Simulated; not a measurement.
# SiRh: the cost of one run

Method: DFT PBE, scalar-relativistic, plane waves, PAW.

**1. The system as given**

The structure is hexagonal, space group P-6m2 (No. 187). The conventional cell has a = 4.698 Å, b = 4.698 Å, c = 14.000 Å, α = 90.00°, β = 90.00°, γ = 120.00°. Si (site symmetry -6m2) has 3 Rh at 2.71 Å as nearest neighbours. Rh (site symmetry -6m2) has 3 Si at 2.71 Å as nearest neighbours.

As a file:

```
CELL_PARAMETERS angstrom
4.69753 0.00000 0.00000
-2.34876 4.06818 0.00000
0.00000 0.00000 14.00000
ATOMIC_POSITIONS crystal
Si 0.00000 0.00000 0.50000
Rh 0.33333 0.66667 0.50000
```

The cell is invented: species swapped into a sheet modelled on a layer of AlSi, with Rh on the Al sites. The dimensions are guesses.

Only a and b are periodic; c spans vacuum, so the box's volume, pressure and space group aren't properties of the sheet.

**2. The guess as it stands, on a coarse mesh**

File input.yaml:

```yaml
crystal:
  lattice:
    - [4.69752734, 0.0, 0.0]
    - [-2.34876367, 4.06817784, 0.0]
    - [0.0, 0.0, 14.0]
  atoms:
    - { symbol: Si, position: [0.0, 0.0, 0.5] }
    - { symbol: Rh, position: [0.33333333, 0.66666667, 0.5] }
  periodic: [true, true, false]
basis:
  ecutwfc: 420
kpoints:
  mp_grid: { grid: [6, 6, 1] }
hamiltonian:
  xc: pbe
scf:
  occupations: { method: gaussian, width: 0.1 }
  lower_state_search: "off"
output:
  forces: true
  stress: true
  eigenvalues: true
```

On the command line:

```console
$ dft run input.yaml --threads 1 --pin off --max-ram 2048MiB --backend cpu --events-out ev --progress --plain --runs-dir out
```

**Question.** How long does this run take on 1 thread of Arm Neoverse N1, shared host, and how much memory does it need?

About 8.1 s, with a peak of 0.45 GiB.
